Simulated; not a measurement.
# Sc2Si2Se: from a guess to a relaxed structure, part 3 of 3

Aim: relax a trial structure of Sc2Si2Se and see where it ends.

DFT PBE, scalar-relativistic, plane waves, PAW. Earlier steps stand in the parts before.

### 4 Spin check on a coarse mesh

Contents of input.yaml:

```yaml
crystal:
  lattice:
    - [-2.6743810301, 2.6743810301, 5.6643901384]
    - [2.6743810301, -2.6743810301, 5.6643901384]
    - [2.6743810301, 2.6743810301, -5.6643901384]
  atoms:
    - { symbol: Sc, position: [0.279373827, 0.279373827, 0.0], spin: 1.0 }
    - { symbol: Sc, position: [0.720626173, 0.720626173, 0.0], spin: 1.0 }
    - { symbol: Si, position: [0.75, 0.25, 0.5] }
    - { symbol: Si, position: [0.25, 0.75, 0.5] }
    - { symbol: Se, position: [0.5, 0.5, 0.0] }
basis:
  ecutwfc: 420
kpoints:
  mp_grid: { grid: [4, 4, 4] }
hamiltonian:
  xc: pbe
scf:
  occupations: { method: gaussian, width: 0.1 }
  lower_state_search: "off"
output:
  forces: true
  stress: true
  eigenvalues: true
  populations: true
magnetization:
  spin_polarized: true
```

Launch:

```console
> dft run input.yaml --threads 1 --pin off --max-ram 2560MiB --backend cpu --events-out ev --progress --plain --runs-dir out
```

Standard output, cut to the lines that bear on the results:

```text
[...]
SCF converged after 21 iterations
Magnetization: -0.0001 μB (22.9999 up, 23.0001 down)
Absolute magnetization: 0.0001 μB (∫|ρ↑−ρ↓|, with the PAW one-centre terms)
Spin contamination: 0.0000 ħ² per cell (⟨S²⟩ above its minimum at these occupations)
[...]
        0.000000      -0.307545       0.000000
        0.000000       0.000000      -0.060698
  P = ⅓ Tr σ = -0.2253 GPa (-2.253 kbar)
--- Band table (eV; the first three rows and the last of 26) ---
[...]
--- Löwdin populations: 5 sites ---
  site symbol       q [e]    m [muB]
     0     Sc     10.3072    -0.0000
     1     Sc     10.3072    -0.0000
     2     Si      4.4753    -0.0000
     3     Si      4.4753    -0.0000
     4     Se     16.3048    -0.0000
  spilling = 0.002830 (of n_electrons = 46.000000)
```

It took 20 s on 1 thread of Arm Neoverse V1, shared host; peak memory 0.51 GiB.

Site by site:

```
atom  Löwdin electrons
 Sc1             10.31
 Sc2             10.31
 Si3              4.48
 Si4              4.48
 Se5             16.30
```

The same cell is solved with trial moments on Sc. The largest site moment that stays is 0.00 μB and the cell's total 0.00 μB. The workflow keeps spin only above 0.25 μB on a site, so the next run goes without spin.

### 5 Relaxation on the finer mesh

The end of the coarse run is made exact in the group found at a tolerance of 0.06 Å and reduced to its primitive cell.

Contents of input.yaml:

```yaml
crystal:
  lattice:
    - [-2.6743810301, 2.6743810301, 5.6643901384]
    - [2.6743810301, -2.6743810301, 5.6643901384]
    - [2.6743810301, 2.6743810301, -5.6643901384]
  atoms:
    - { symbol: Sc, position: [0.279373827, 0.279373827, 0.0] }
    - { symbol: Sc, position: [0.720626173, 0.720626173, 0.0] }
    - { symbol: Si, position: [0.75, 0.25, 0.5] }
    - { symbol: Si, position: [0.25, 0.75, 0.5] }
    - { symbol: Se, position: [0.5, 0.5, 0.0] }
basis:
  ecutwfc: 420
kpoints:
  mp_grid: { grid: [10, 10, 10] }
hamiltonian:
  xc: pbe
scf:
  occupations: { method: gaussian, width: 0.1 }
output:
  forces: true
  stress: true
  eigenvalues: true
  write_density: true
  write_potential: true
  elf: true
  volumetric_format: npy
relax:
  adjacent_minimum: "off"
  f_tol: 0.01
  max_steps: 80
  cell: { stress_tol: 0.05 }
```

Launch:

```console
> dft run input.yaml --threads 1 --pin off --max-ram 2560MiB --backend cpu --events-out ev --progress --plain --runs-dir out
```

Standard output:

```text
Warning: RAYON_NUM_THREADS=1 ignored (pool sized by the plan → 1); use --threads N
[... 10 set-up lines as earlier in the session ...]
Crystal: 5 atoms, lattice volume = 162.054 Å³
Basis set: ecut = 420 eV, 3139 PW (Γ), exchange–correlation on 96×96×96 points (8 copies of the dense FFT grid, shifted against one another)
Bands: 28, of which v1, the nominal top of the filled ones, is band 23 counted from 1 (22 counted from 0)
[... 1 set-up line as earlier in the session ...]
Space group: I4/mmm (ITA 139), of the structure as read, at distance tolerance 5.5e-5 Å
k-points: 102 of 1000
[... 10 set-up lines as earlier in the session ...]
SCF iter   1: F=—  HF=-11012.392067 eV  |F-HF|=—  |Δ(HF+E_count)|=         —  Δρ=6.86e-3  dr2=2.41e-1  ethr=1.77e-3  ⟨swp⟩=5.0  Hψ=11999  notcnv=0
preconditioner: auto → LDOS  [metal: Δε(μ)=0.010 eV  Ē_g=5.182 eV  σ=0.100 eV  W_gap=0.06  n_scr=30 (ndim 8)  ℏωp=13.0 eV  f_vac=0.165  D(μ)=4.73/eV (n_scr^D=32)  β→1.0]
SCF iter   2: F=—  HF=-11012.347335 eV  |F-HF|=—  |Δ(HF+E_count)|=   4.47e-2  Δρ=2.33e-3  dr2=1.10e-2  ethr=5.24e-4  ⟨swp⟩=2.0  Hψ=4897  notcnv=0  defer=25
SCF iter   3: F=—  HF=-11012.346994 eV  |F-HF|=—  |Δ(HF+E_count)|=   3.41e-4  Δρ=3.90e-4  dr2=5.22e-4  ethr=2.39e-5  ⟨swp⟩=2.0  Hψ=4926  notcnv=0  defer=25
SCF iter   4: F=—  HF=-11012.347059 eV  |F-HF|=—  |Δ(HF+E_count)|=   6.57e-5  Δρ=1.73e-4  dr2=8.02e-5  ethr=1.14e-6  ⟨swp⟩=2.0  Hψ=4950  notcnv=0  defer=25
SCF iter   5: F=—  HF=-11012.347048 eV  |F-HF|=—  |Δ(HF+E_count)|=   1.18e-5  Δρ=5.76e-5  dr2=6.60e-6  ethr=1.74e-7  ⟨swp⟩=2.0  Hψ=4972  notcnv=0  defer=25
SCF iter   6: F=—  HF=-11012.347044 eV  |F-HF|=—  |Δ(HF+E_count)|=   3.23e-6  Δρ=1.79e-5  dr2=7.06e-7  ethr=1.43e-8  ⟨swp⟩=2.0  Hψ=4974  notcnv=0  defer=25
SCF iter   7: F=-11012.347045 eV  HF=-11012.347045 eV  |F-HF|=1.19e-8  |Δ(HF+E_count)|=   6.04e-8  Δρ=3.67e-6  dr2=3.78e-8  ethr=2.17e-10  ⟨swp⟩=11.5  Hψ=21962  notcnv=0
SCF 1 converged in 7 iterations: F = -11012.347045 eV  dr2 = 3.78e-8
  Residual-converged pass: ⟨swp⟩=1.0  Hψ=3264  notcnv=0  max |occ|·‖R‖ = 7.1e-9 eV (tolerance 1.0e-8 eV)  dr2=3.78e-8  dr2_onsite=8.54e-10  max |Δocc| = 1.6e-10
relax step   1: F+E_penalty+E_count = -11012.34704453 eV  Δ(F+E_penalty+E_count) = +0.000e0 eV  max|allowed force component| = 1.290e-2 eV/Å  Δτ_max = 0.0000 Å  P = -0.027 GPa  Ω = 162.054 Å³  (7 SCF iters, dr2 threshold 1.00e-7 eV, accepted)
Crystal: 5 atoms, lattice volume = 162.007 Å³
[... 2 set-up lines as earlier in the session ...]
iter 1 solved again at ethr=1.02e-7 eV; its pass at ethr=3.10e-3 eV (dr2=4.69e-5 eV) is discarded
SCF iter   1: F=—  HF=-11012.347060 eV  |F-HF|=—  |Δ(HF+E_count)|=         —  Δρ=1.58e-4  dr2=4.54e-5  ethr=1.02e-7  ⟨swp⟩=2.4  Hψ=14221  notcnv=0
preconditioner: auto → LDOS  [metal: Δε(μ)=0.007 eV  Ē_g=5.232 eV  σ=0.100 eV  W_gap=0.04  n_scr=30 (ndim 8)  ℏωp=13.0 eV  f_vac=0.162  D(μ)=5.31/eV (n_scr^D=36)  β→1.0]
SCF iter   2: F=—  HF=-11012.347053 eV  |F-HF|=—  |Δ(HF+E_count)|=   6.99e-6  Δρ=9.59e-5  dr2=1.36e-5  ethr=9.87e-8  ⟨swp⟩=2.0  Hψ=4493  notcnv=0
SCF iter   3: F=—  HF=-11012.347046 eV  |F-HF|=—  |Δ(HF+E_count)|=   7.11e-6  Δρ=1.96e-5  dr2=8.51e-7  ethr=2.96e-8  ⟨swp⟩=2.0  Hψ=4488  notcnv=0
SCF iter   4: F=—  HF=-11012.347074 eV  |F-HF|=—  |Δ(HF+E_count)|=   2.85e-5  Δρ=6.16e-6  dr2=1.34e-7  ethr=1.85e-9  ⟨swp⟩=2.0  Hψ=4488  notcnv=0
SCF iter   5: F=-11012.347074 eV  HF=-11012.347074 eV  |F-HF|=1.04e-8  |Δ(HF+E_count)|=   1.93e-9  Δρ=1.77e-6  dr2=7.69e-9  ethr=2.26e-11  ⟨swp⟩=6.6  Hψ=18899  notcnv=0
SCF 2 converged in 5 iterations: F = -11012.347074 eV  dr2 = 7.69e-9
relax step   2: F+E_penalty+E_count = -11012.34707430 eV  Δ(F+E_penalty+E_count) = -2.976e-5 eV  max|allowed force component| = 3.181e-3 eV/Å  Δτ_max = 0.0024 Å  P = +0.012 GPa  Ω = 162.007 Å³  energy of the carried Pulay correction = +4.049e-6 eV  (5 SCF iters, dr2 threshold 1.04e-8 eV, accepted)
Initial wavefunctions: pseudopotential atomic-orbital guess (no wavefunctions were taken with the density)
iter 1 solved again at ethr=4.23e-8 eV; its pass at ethr=3.10e-3 eV (dr2=1.95e-5 eV) is discarded
SCF iter   1: F=—  HF=-11012.347046 eV  |F-HF|=—  |Δ(HF+E_count)|=         —  Δρ=1.80e-6  dr2=8.15e-9  ethr=4.23e-8  ⟨swp⟩=3.3  Hψ=19376  notcnv=0
preconditioner: auto → LDOS  [metal: Δε(μ)=0.008 eV  Ē_g=5.232 eV  σ=0.100 eV  W_gap=0.04  n_scr=30 (ndim 8)  ℏωp=13.0 eV  f_vac=0.162  D(μ)=5.30/eV (n_scr^D=36)  β→1.0]
SCF iter   2: F=—  HF=-11012.347069 eV  |F-HF|=—  |Δ(HF+E_count)|=   2.25e-5  Δρ=1.74e-6  dr2=9.60e-9  ethr=1.77e-11  ⟨swp⟩=3.1  Hψ=6134  notcnv=0
SCF iter   3: F=—  HF=-11012.347069 eV  |F-HF|=—  |Δ(HF+E_count)|=   4.53e-9  Δρ=4.85e-7  dr2=7.29e-10  ethr=1.77e-11  ⟨swp⟩=2.0  Hψ=4941  notcnv=0
SCF iter   4: F=-11012.347069 eV  HF=-11012.347069 eV  |F-HF|=2.36e-11  |Δ(HF+E_count)|=  5.28e-11  Δρ=1.87e-7  dr2=4.08e-11  ethr=1.00e-12  ⟨swp⟩=6.0  Hψ=15294  notcnv=0
SCF 3 converged in 4 iterations: F = -11012.347069 eV  dr2 = 4.08e-11
relax step   3: F+E_penalty+E_count = -11012.34706880 eV  Δ(F+E_penalty+E_count) = +5.493e-6 eV  max|allowed force component| = 3.215e-3 eV/Å  Δτ_max = 0.0000 Å  P = +0.012 GPa  Ω = 162.007 Å³  stress off target by 3.07e-2 GPa  SCF on the basis re-selected at this cell (its energy is not comparable with the rows above)  (4 SCF iters)
basis re-selected at this cell: Δ(F+E_penalty+E_count) = +5.493e-6 eV, ΔP = -0.000 GPa vs the last step (what re-selecting the basis moved, of the pressure what is left beyond the Pulay correction that the steps carried, after the strain that the cell walked since its last selection, with what the two solves' SCF thresholds leave and, on support functions, any second-order correction that the steps lacked; it is no measure of the basis error at this ecutwfc). This SCF's stress stands 3.07e-2 GPa from its target on what of the cell is left free (relax.cell.stress_tol is 5.00e-2 GPa) and its largest allowed force component is 3.22e-3 eV/Å (relax.f_tol is 1.00e-2 eV/Å): within both
SCF converged after 4 iterations
Free energy (F): -11012.347069 eV
Harris-Foulkes:  -11012.347069 eV  (|F-HF|=2.36e-11)
Internal energy: -11012.320555 eV  (E = F + TS)
E sigma→0 (E₀):  -11012.333812 eV
Entropy (-TS):   -0.026514 eV (-5.303 meV/atom)
Fermi energy:    3.679959 eV
--- Per-component energies (eV) ---
  E_band       = -893.553681
  E_kinetic    = 716.841696
  E_local      = -5895.701213  (includes V_loc(G=0)·N_el)
  E_nonlocal   = -378.131600
  E_hartree    = 2563.190185
  E_xc         = -420.738368
  E_vxc        = -446.265925  (∫ρ·V_xc dr)
  E_paw        = -4846.592117  (= ΣΔE_a)
  E_vpaw       = -16.676545  (= ΣTr[D̂ρ^β])
  E_aug_tail   = -0.000572  (compensation charges beyond the density's cutoff)
  E_ewald      = -2751.188564
  E_smearing   = -0.026514  (= −TS)
  E_closure    = 0.000000  (closes the sum)
  Σ components = -11012.347069   (vs F -11012.347069, Δ=0.00e0)
--- Forces (eV/Å), atoms counted from 1 ---
  atom   1  Sc    -0.00000000    -0.00000000    -0.00321516
  atom   2  Sc    -0.00000000     0.00000000     0.00321516
  atom   3  Si     0.00000000     0.00000000     0.00000000
  atom   4  Si     0.00000000     0.00000000     0.00000000
  atom   5  Se     0.00000000     0.00000000     0.00000000
  max |Σ_I F_I| component: 3.47e-18 eV/Å
--- Stress (GPa, compression-positive) ---
        0.002290      -0.000000      -0.000000
       -0.000000       0.002290      -0.000000
        0.000000       0.000000       0.030659
  P = ⅓ Tr σ = 0.0117 GPa (0.117 kbar)
--- Band table (eV; the first three rows and the last of 102) ---
  k-point 0: bands = ["-45.1358", "-45.1287", "-43.2415", "-43.2413", "-43.1826", "-43.1826", "-43.1753", "-23.9301", "-23.9296", "-23.7513", "-23.7513", "-23.7099", "-23.7099", "-8.2130", "-3.6624", "-2.1901", "0.8469", "2.1231", "2.1231", "2.5935", "2.5935", "3.5551", "4.4037", "4.5112", "5.3235", "5.3235", "6.2389", "6.2389"]
  k-point 1: bands = ["-45.1355", "-45.1289", "-43.2415", "-43.2413", "-43.1826", "-43.1826", "-43.1753", "-23.9299", "-23.9298", "-23.7522", "-23.7468", "-23.7148", "-23.7094", "-8.2080", "-3.5785", "-2.2087", "0.8314", "2.0302", "2.1171", "2.4383", "2.6746", "3.5340", "3.9949", "4.3562", "5.4574", "5.5552", "6.2153", "6.2344"]
  k-point 2: bands = ["-45.1348", "-45.1295", "-43.2415", "-43.2413", "-43.1826", "-43.1826", "-43.1753", "-23.9304", "-23.9293", "-23.7547", "-23.7351", "-23.7277", "-23.7081", "-8.1950", "-3.3383", "-2.2558", "0.7676", "1.8159", "2.0998", "2.1260", "2.8916", "3.1578", "3.4801", "4.0617", "5.3975", "5.9703", "6.2298", "6.2382"]
  k-point 101: bands = ["-45.1340", "-45.1305", "-43.2415", "-43.2413", "-43.1826", "-43.1826", "-43.1753", "-23.9342", "-23.9256", "-23.7516", "-23.7516", "-23.7096", "-23.7096", "-8.1820", "-3.7898", "-2.2155", "1.1872", "1.8614", "1.8614", "2.9207", "3.1148", "3.1148", "4.4313", "4.8076", "5.0678", "5.0678", "5.9088", "5.9088"]
--- Relaxed structure (2 steps of the walk, 2 accepted, 1 SCFs on fresh bases) ---
  F+E_penalty+E_count = -11012.34706880 eV   max|allowed force component| = 3.215e-3 eV/Å   (the final SCF, on the basis selected at the relaxed cell)
  cell:  # Å, volume = 162.0074 Å³
    - [-2.6736754046016498, 2.6736754046016498, 5.665752002475967]
    - [2.6736754046016498, -2.6736754046016498, 5.665752002475967]
    - [2.6736754046016498, 2.6736754046016498, -5.665752002475967]
  atoms:
    - { symbol: Sc, position: [0.279588443315831, 0.279588443315831, -2.1612778771198747e-36] }
    - { symbol: Sc, position: [0.7204115566841691, 0.7204115566841691, -7.256614095684971e-37] }
    - { symbol: Si, position: [0.75, 0.25000000000000006, 0.5] }
    - { symbol: Si, position: [0.25000000000000006, 0.75, 0.5] }
    - { symbol: Se, position: [0.5, 0.5, 8.753831575942934e-36] }
```

Wall time 95 s (1 thread of Arm Neoverse V1, shared host); peak memory 0.72 GiB.

The steps of the relaxation:

```
step  E - E(step 1) (eV/cell)  largest force component (eV/Å)  pressure (GPa)  volume (Å³)
   1                   0.0000                          0.0129           -0.03       162.05
   2                   0.0000                          0.0032            0.01       162.01
   3                   0.0000                          0.0032            0.01       162.01
```

Step 1 is the start. Step 3 repeats the geometry before it on a plane-wave basis chosen anew for that cell, so its energy need not be comparable with the rows above.

Lengths and angles in the start's conventional setting:

|  | before | after | change |
| --- | --- | --- | --- |
| a (Å) | 5.349 | 5.347 | 0.0 % |
| b (Å) | 5.349 | 5.347 | 0.0 % |
| c (Å) | 11.329 | 11.332 | 0.0 % |
| volume (Å³/atom) | 32.41 | 32.40 | 0.0 % |
| shortest distance (Å) | 2.499 | 2.498 | -0.1 % |
| space group (0.01 Å) | I4/mmm | I4/mmm | same |

The run keeps the 16 symmetry operations of the start, so it could not have lowered the symmetry.

Axes a, b and c in the maps are those of this run's conventional cell (a, b, c = 5.347, 5.347, 11.332 Å).

Density in a lattice plane of the grid's cell (edges 5.35 and 11.33 Å, at 0.000 of the third edge), which holds Sc and Si and Se.

Values in e/Å³, 12 rows by 6 columns:
```
 0.00  0.01  0.02  0.03  0.02  0.01
 0.07  0.05  0.16  0.24  0.16  0.05
 6.36  0.58  0.42  0.05  0.42  0.58
 3.13  0.26  0.18  0.24  0.18  0.26
 0.80  0.26  0.04  0.03  0.04  0.26
40.62  0.76  0.04  0.01  0.04  0.76
 0.80  0.26  0.04  0.03  0.04  0.26
 3.13  0.26  0.18  0.24  0.18  0.26
 6.36  0.58  0.42  0.05  0.42  0.58
 0.07  0.05  0.16  0.24  0.16  0.05
 0.00  0.01  0.02  0.03  0.02  0.01
 0.00  0.00  0.01  0.01  0.01  0.00
```
Columns run along the first of these edges and rows up along the second, over one cell in 6 and 12 even steps from the bottom left corner. Atoms in the plane (fractional): Sc at (0.00, 0.28), Sc at (0.00, 0.72), Si at (0.50, 0.75), Si at (0.50, 0.25), Se at (0.00, 0.50).

ELF in the same plane.

Ten even steps from ' ' (0.00) to '@' (0.85):
```
                        
      ..::::::::::..    
    ..++####**####++..  
**--..##@@##==##@@##..--
++%%--**@@++##++@@**--%%
--%%====@@##==##@@====%%
++--  ::**##**##**::  --
####**--..::::::..--**##
%%@@@@##::      ::##@@@@
..++@@%%==      ==%%@@++
%%@@@@##::      ::##@@@@
####**--..::::::..--**##
++--  ::**##**##**::  --
--%%====@@##==##@@====%%
++%%--**@@++##++@@**--%%
**--..##@@##==##@@##..--
    ..++####**####++..  
      ..::::::::::..    
                        
                        
```
Columns run along the first of these edges and rows up along the second, over one cell in 12 and 20 even steps from the bottom left corner. Atoms in the plane (fractional): Sc at (0.00, 0.28), Sc at (0.00, 0.72), Si at (0.50, 0.75), Si at (0.50, 0.25), Se at (0.00, 0.50).

Both are smooth fields of the valence electrons: close to the nuclei they are not physical.

Maxima of ELF outside the ion cores: 0.88 beside Si, off the lines to its neighbours, 1.0 Å from Si; 0.83 in the shell around Se, 0.8 Å from Se.

### 6 Changing settings: preconditioner kerker

Contents of input.yaml:

```yaml
crystal:
  lattice:
    - [-2.6736754046, 2.6736754046, 5.6657520025]
    - [2.6736754046, -2.6736754046, 5.6657520025]
    - [2.6736754046, 2.6736754046, -5.6657520025]
  atoms:
    - { symbol: Sc, position: [0.2795884433, 0.2795884433, 0.0] }
    - { symbol: Sc, position: [0.7204115567, 0.7204115567, 0.0] }
    - { symbol: Si, position: [0.75, 0.25, 0.5] }
    - { symbol: Si, position: [0.25, 0.75, 0.5] }
    - { symbol: Se, position: [0.5, 0.5, 0.0] }
basis:
  ecutwfc: 420
kpoints:
  mp_grid: { grid: [10, 10, 10] }
hamiltonian:
  xc: pbe
scf:
  occupations: { method: gaussian, width: 0.1 }
  mixing: { preconditioner: kerker }
output:
  forces: true
  eigenvalues: true
  stress: true
```

Launch:

```console
> dft run input.yaml --threads 1 --pin off --max-ram 2560MiB --backend cpu --events-out ev --progress --plain --runs-dir out
```

Standard output, cut to the lines that bear on the results:

```text
Warning: RAYON_NUM_THREADS=1 ignored (pool sized by the plan → 1); use --threads N
[...]
[... 5 set-up lines as earlier in the session ...]
[...]
Crystal: 5 atoms, lattice volume = 162.007 Å³
[...]
  atom   2  Sc     0.00000000    -0.00000000     0.00304606
  atom   3  Si     0.00000000     0.00000000     0.00000000
  atom   4  Si     0.00000000     0.00000000     0.00000000
  atom   5  Se    -0.00000000     0.00000000     0.00000000
[...]
--- Stress (GPa, compression-positive) ---
        0.002230       0.000000       0.000000
        0.000000       0.002230       0.000000
        0.000000      -0.000000       0.031164
  P = ⅓ Tr σ = 0.0119 GPa (0.119 kbar)
--- Band table (eV; the first three rows and the last of 102) ---
[...]
```

Wall time 31 s (1 thread of Arm Neoverse V1, shared host); peak memory 0.66 GiB.

| run | ending | energy change | pressure (GPa) | gap (eV) | force (eV/Å) | cycles | time |
| --- | --- | --- | --- | --- | --- | --- | --- |
| step 5 | converged | 0 | 0.0 | 0.00 | 0.00 | - | 95 s |
| variant | converged | 0.0 meV/atom | 0.0 | 0.00 | 0.00 | 10 | 31 s |

The changed mixing doesn't alter the result here (within 0.5 meV/atom).

### 7 Summary of results

The summary covers parts 1 to 3. Changes of volume or cell count from the first structure of part 1.

| quantity | value |
| --- | --- |
| symmetry at the end (tolerance 0.05 Å) | space group I4/mmm (No. 139) |
| conventional cell | a = 5.347 Å, b = 5.347 Å, c = 11.332 Å, α = 90.00°, β = 90.00°, γ = 90.00° |
| volume | 32.40 Å³/atom |
| energy over the elements | 0.00 eV/atom |
| gap on the mesh | none (metal) |

The space group I4/mmm (No. 139) is kept, and the volume per atom grows by 76.4 % from the first guess. The formation energy of this structure is too near zero to say whether it is bound against the elements. No finished test with a distortion of lower symmetry is shown, so the end may be a saddle point. Other magnetic orders were not searched.
